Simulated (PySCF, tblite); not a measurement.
**C4H5BBr2: geometry, infrared bands and NMR shifts**

Aim: predict the infrared bands and NMR shifts of C4H5BBr2 (`BrBC#CCCBr`).

The runs use tblite 0.8.0 and PySCF 2.14.0, with density-fitted response routines of our own; the level of theory stands in each step. All values are computed, except where a source is named. Atoms count from 0, in the outputs and in this text.

### Step 1. The starting structure

12 atoms, charge 0, multiplicity 1; geometry from: force field or distance geometry start.

Bonds of the start (Å): Br0–B1 2.01, B1–C2 1.52, C2–C3 1.22, C3–C4 1.46, C4–C5 1.53, C5–Br6 1.93, B1–H7 1.19, C4–H8 1.10, C4–H9 1.11, C5–H10 1.11, C5–H11 1.12.

### Step 2. Optimising the geometry with GFN2-xTB

What the job is given:

```
{"job": {"kind": "relax", "xc": "GFN2-xTB", "basis": "xTB"}, "charge": 0, "multiplicity": 1}
Br     3.582600    -2.117300     0.453800
B      3.042600    -0.202800     0.158100
C      1.576600     0.158300     0.019100
C      0.402300     0.457200    -0.112000
C     -1.015200     0.796900    -0.241000
C     -1.888400    -0.450000    -0.139700
Br    -3.751500     0.026800    -0.333700
H      3.873600     0.646900     0.200200
H     -1.284800     1.518400     0.549300
H     -1.171500     1.275800    -1.234500
H     -1.620800    -1.177300    -0.937100
H     -1.744300    -0.933500     0.856300
```

Command:

```bash
$ OMP_NUM_THREADS=1 python probes_run.py task.json out
```

This one command runs all jobs of the session in turn.

Log:

```text
step      E/eV     max force
  0    -557.39007    1.796
  1    -557.47601    1.514
  2    -557.56788    1.160
  3    -557.57422    1.786
  4    -557.59281    0.229
  5    -557.59579    0.176
  6    -557.59783    0.142
  7    -557.59944    0.105
  8    -557.60048    0.077
  9    -557.60103    0.062
 10    -557.60136    0.059
 11    -557.60172    0.059
 12    -557.60208    0.057
 13    -557.60230    0.031
 14    -557.60239    0.022
 15    -557.60245    0.025
 16    -557.60251    0.027
 17    -557.60258    0.025
 18    -557.60266    0.027
 19    -557.60276    0.025
 20    -557.60287    0.028
 21    -557.60299    0.033
 22    -557.60309    0.034
 23    -557.60318    0.027
 24    -557.60325    0.022
 25    -557.60331    0.017
 26    -557.60333    0.015
 27    -557.60335    0.013
 28    -557.60337    0.014
 29    -557.60340    0.016
 30    -557.60343    0.013
 31    -557.60345    0.010
```

Step by step:

| step | energy from step 0 (eV) | largest force (eV/Å) |
| --- | --- | --- |
| 0 | 0.0000 | 1.7964 |
| 1 | -0.0859 | 1.5135 |
| 2 | -0.1778 | 1.1600 |
| 3 | -0.1841 | 1.7855 |
| 4 | -0.2027 | 0.2286 |
| 5 | -0.2057 | 0.1762 |
| 6 | -0.2078 | 0.1422 |
| 7 | -0.2094 | 0.1048 |
| 8 | -0.2104 | 0.0775 |
| 9 | -0.2110 | 0.0620 |
| 10 | -0.2113 | 0.0591 |
| 11 | -0.2116 | 0.0586 |
| 12 | -0.2120 | 0.0573 |
| 13 | -0.2122 | 0.0307 |
| 14 | -0.2123 | 0.0220 |
| 15 | -0.2124 | 0.0254 |
| 16 | -0.2124 | 0.0273 |
| 17 | -0.2125 | 0.0249 |
| 18 | -0.2126 | 0.0267 |
| 19 | -0.2127 | 0.0253 |
| 20 | -0.2128 | 0.0279 |
| 21 | -0.2129 | 0.0331 |
| 22 | -0.2130 | 0.0341 |
| 23 | -0.2131 | 0.0269 |
| 24 | -0.2132 | 0.0224 |
| 25 | -0.2132 | 0.0171 |
| 26 | -0.2133 | 0.0147 |
| 27 | -0.2133 | 0.0129 |
| 28 | -0.2133 | 0.0139 |
| 29 | -0.2133 | 0.0162 |
| 30 | -0.2134 | 0.0134 |
| 31 | -0.2134 | 0.0100 |

Close pairs (by a distance rule), those that changed most:

| bond | before (Å) | after (Å) | change (Å) |
| --- | --- | --- | --- |
| Br0–B1 | 2.011 | 1.871 | -0.140 |
| C5–H11 | 1.116 | 1.090 | -0.027 |
| C5–Br6 | 1.933 | 1.957 | +0.024 |
| C5–H10 | 1.112 | 1.090 | -0.022 |
| B1–C2 | 1.516 | 1.495 | -0.021 |
| C3–C4 | 1.463 | 1.444 | -0.019 |
| C4–H9 | 1.114 | 1.095 | -0.019 |
| B1–H7 | 1.189 | 1.172 | -0.017 |

The end geometry stands in the next job.

### Step 3. Vibrational analysis with GFN2-xTB

What the job is given:

```
{"job": {"kind": "ir", "xc": "GFN2-xTB", "basis": "xTB"}, "charge": 0, "multiplicity": 1}
Br     3.473172    -2.006715     0.417781
B      3.019711    -0.205804     0.190074
C      1.581814     0.171892     0.033415
C      0.411122     0.450154    -0.093337
C     -0.985035     0.786561    -0.244067
C     -1.854547    -0.460850    -0.135870
Br    -3.744554     0.008732    -0.329439
H      3.874504     0.595951     0.174900
H     -1.263208     1.509959     0.529365
H     -1.132258     1.267147    -1.216885
H     -1.628589    -1.177943    -0.924632
H     -1.750934    -0.939770     0.837445
```

Log:

```text
mode    cm-1     km/mol
  1      32.7      2.33
  2      38.0      4.61
  3      59.2      2.03
  4     123.0      1.54
  5     182.0      6.16
  6     209.7      1.91
  7     325.0     14.96
  8     356.4      0.14
  9     422.3      2.68
 10     622.9     27.76
 11     660.1    112.60
 12     676.5      6.68
 13     762.5      3.15
 14     824.8     59.69
 15     960.1      0.84
 16    1022.9     80.01
 17    1054.8     67.69
 18    1104.8      0.66
 19    1212.0     20.43
 20    1223.9     87.65
 21    1229.3      0.56
 22    1310.5     16.54
 23    1429.5      9.74
 24    1440.3      1.84
 25    2295.2    329.68
 26    2633.1     88.87
 27    2942.0      3.26
 28    2959.1     13.42
 29    2998.1      5.63
 30    2999.1      9.91
```

Which atoms move in the most intense modes:

| cm⁻¹ | km/mol | atoms |
| --- | --- | --- |
| 623 | 27.8 | C5 59 %, B1 15 % |
| 660 | 112.6 | H7 58 %, B1 36 % |
| 825 | 59.7 | B1 36 %, C4 31 %, H7 17 % |
| 1023 | 80.0 | H7 57 %, C4 15 %, C5 12 % |
| 1055 | 67.7 | C4 32 %, C5 30 %, H7 17 % |
| 1224 | 87.7 | H10 30 %, H11 30 % |
| 2295 | 329.7 | C3 52 %, C2 47 % |
| 2633 | 88.9 | H7 92 % |

### Step 4. Shielding tensors: PBE0/pcSseg-1

Same as in step 3 but for these lines:

```diff
@@ -1,2 +1,2 @@
-{"job": {"kind": "ir", "xc": "GFN2-xTB", "basis": "xTB"}, "charge": 0, "multiplicity": 1}
+{"job": {"kind": "nmr", "xc": "PBE0", "basis": "pcSseg-1"}, "charge": 0, "multiplicity": 1}
 Br     3.473172    -2.006715     0.417781
```

With the program's defaults for keys left out, this is: GIAO PBE0/pcSseg-1 NMR shielding, non-relativistic, gas phase.

Log:

```text
coarse grid: 52928 points
cycle   1  E = -5327.1359323788  dE = -1.605e+00  |g| = 1.005e+00  |ddm| = 3.939e+00
cycle   2  E = -5327.1262740720  dE =  9.658e-03  |g| = 6.190e-01  |ddm| = 9.148e-01
cycle   3  E = -5327.1457109824  dE = -1.944e-02  |g| = 3.805e-01  |ddm| = 7.083e-01
cycle   4  E = -5327.1791588324  dE = -3.345e-02  |g| = 1.083e-01  |ddm| = 3.421e-01
cycle   5  E = -5327.1817788962  dE = -2.620e-03  |g| = 1.876e-02  |ddm| = 1.056e-01
cycle   6  E = -5327.1818773925  dE = -9.850e-05  |g| = 3.743e-03  |ddm| = 2.452e-02
cycle   7  E = -5327.1818803558  dE = -2.963e-06  |g| = 1.323e-03  |ddm| = 5.518e-03
final grid: 109048 points
cycle   8  E = -5327.1818899070  dE =  4.098e-07  |g| = 1.891e-03  |ddm| = 4.377e-03
cycle   9  E = -5327.1818885769  dE =  1.330e-06  |g| = 2.968e-03  |ddm| = 5.162e-03
cycle  10  E = -5327.1818907181  dE = -2.141e-06  |g| = 5.635e-04  |ddm| = 3.151e-03
cycle  11  E = -5327.1818907947  dE = -7.662e-08  |g| = 6.013e-05  |ddm| = 4.103e-04
cycle  12  E = -5327.1818907956  dE = -9.622e-10  |g| = 8.779e-06  |ddm| = 5.990e-05
converged SCF energy = -5327.1818907956

GIAO shielding tensors (ppm)
atom      isotropic    diamagn.    paramagn.     s11        s22        s33       span
  0 Br    1985.312    3123.910   -1138.598   1121.140   2011.784   2823.012   1701.871
  1 B       41.679     192.981    -151.301     -5.723     11.362    119.399    125.121
  2 C       86.265     257.819    -171.554     -3.817     -3.590    266.204    270.021
  3 C       46.852     267.529    -220.678    -18.872      0.078    159.349    178.221
  4 C      158.004     251.713     -93.709    137.505    154.141    182.366     44.860
  5 C      144.812     244.876    -100.064    115.417    142.953    176.066     60.649
  6 Br    2278.939    3120.282    -841.344   1773.679   2042.900   3020.236   1246.557
  7 H       25.112      27.969      -2.856     23.257     23.649     28.431      5.174
  8 H       28.603      28.567       0.036     22.861     29.934     33.013     10.152
  9 H       28.597      28.361       0.236     22.918     29.872     33.001     10.083
 10 H       28.055      28.811      -0.756     21.114     28.008     35.043     13.929
 11 H       28.063      28.879      -0.816     21.114     28.025     35.049     13.935
```

Run time: 23 s. Hardware: 1 thread of Arm Neoverse V2, shared host; peak memory 0.8 GiB.

Shifts follow as δ = σ(reference) − σ, with reference shieldings (ppm) from runs at the same level and on the same kind of geometry: 1H TMS 31.72, 13C TMS 186.9, 11B BF3·OEt2 100.1, 79Br HBr 2622. The references are single molecules in the gas phase. Atoms listed in one row are averaged.

| atoms | environment | σ (ppm) | δ (ppm) | δ scaled to CDCl3 |
| --- | --- | --- | --- | --- |
| C3 | alkyne carbon | 46.9 | 140.1 | 134.8 |
| C2 | alkyne carbon | 86.3 | 100.7 | 96.3 |
| C5 | sp3 CH2 bonded to Br | 144.8 | 42.1 | 24.3 |
| C4 | propargylic sp3 CH2 | 158.0 | 28.9 | 26.3 |
| H7 | hydrogen on a boron bonded to C, Br | 25.11 | 6.61 | – |
| H10, H11 | hydrogen on an sp3 CH2 bonded to Br | 28.06 | 3.66 | 3.55 |
| H8, H9 | hydrogen on a propargylic sp3 CH2 | 28.60 | 3.12 | 3.04 |
| Br0 | bromine bonded to B | 1985 | 637 | – |
| Br6 | bromine bonded to C | 2279 | 343 | – |
| B1 | boron bonded to C, Br, H | 41.7 | 58.4 | – |

The scaled column applies a straight-line fit of computed shieldings to shifts measured in CDCl3, with any fitted terms for Cl, Br or S neighbours (root-mean-square error 0.16 ppm for H, 1.9 ppm for C).

Charges from the same density, by scheme (e):

| atoms | Mulliken | IAO | Hirshfeld | ESP fit |
| --- | --- | --- | --- | --- |
| Br0 | -0.19 | 0.03 | -0.03 | -0.10 |
| B1 | 0.30 | -0.01 | 0.12 | 0.25 |
| C2 | -0.26 | -0.17 | -0.14 | -0.24 |
| C3 | -0.05 | 0.03 | 0.00 | -0.06 |
| C4 | -0.16 | -0.28 | -0.05 | 0.23 |
| C5 | -0.19 | -0.28 | -0.04 | -0.47 |
| Br6 | -0.18 | -0.07 | -0.05 | -0.10 |

Mayer bond orders: Br0–B1 1.14, B1–C2 1.16, C2–C3 2.48, C3–C4 1.13, C4–C5 1.02, C5–Br6 1.01.

### Step 5. What came out

```
                                                              quantity                         value
                             strongest single infrared mode (GFN2-xTB)         2295 cm⁻¹, 330 km/mol
                                          zero-point energy (GFN2-xTB)                 48.8 kcal/mol
                                13C shifts against TMS (PBE0/pcSseg-1)  140.1, 100.7, 42.1, 28.9 ppm
1H shifts against TMS (PBE0/pcSseg-1, means over atoms taken as alike)          6.61, 3.66, 3.12 ppm
                               79Br shifts against HBr (PBE0/pcSseg-1)                  637, 343 ppm
                           11B shifts against BF3·OEt2 (PBE0/pcSseg-1)                      58.4 ppm
```

What this shows: Over 31 steps the energy fell by 0.213 eV; of the close pairs, Br0–B1 changed most, 2.011 to 1.871 Å. No mode is imaginary among the 30: a minimum at this level. The strongest single mode, at 2295 cm⁻¹, moves mainly C3 and C2. Unscaled tight-binding wavenumbers are off by several per cent, some by more. Its intensities can rank the bands wrongly. C5 stands next to heavy halogen, whose spin-orbit shielding this run leaves out, so the computed shift lies too far downfield, most of all for carbon beside Br or I. At PBE0/pcSseg-1: The largest span, 1702 ppm, is at Br0, where the paramagnetic term is -1139 ppm. Spin-orbit coupling is left out, which matters for shieldings and couplings at and beside the heavy atoms.
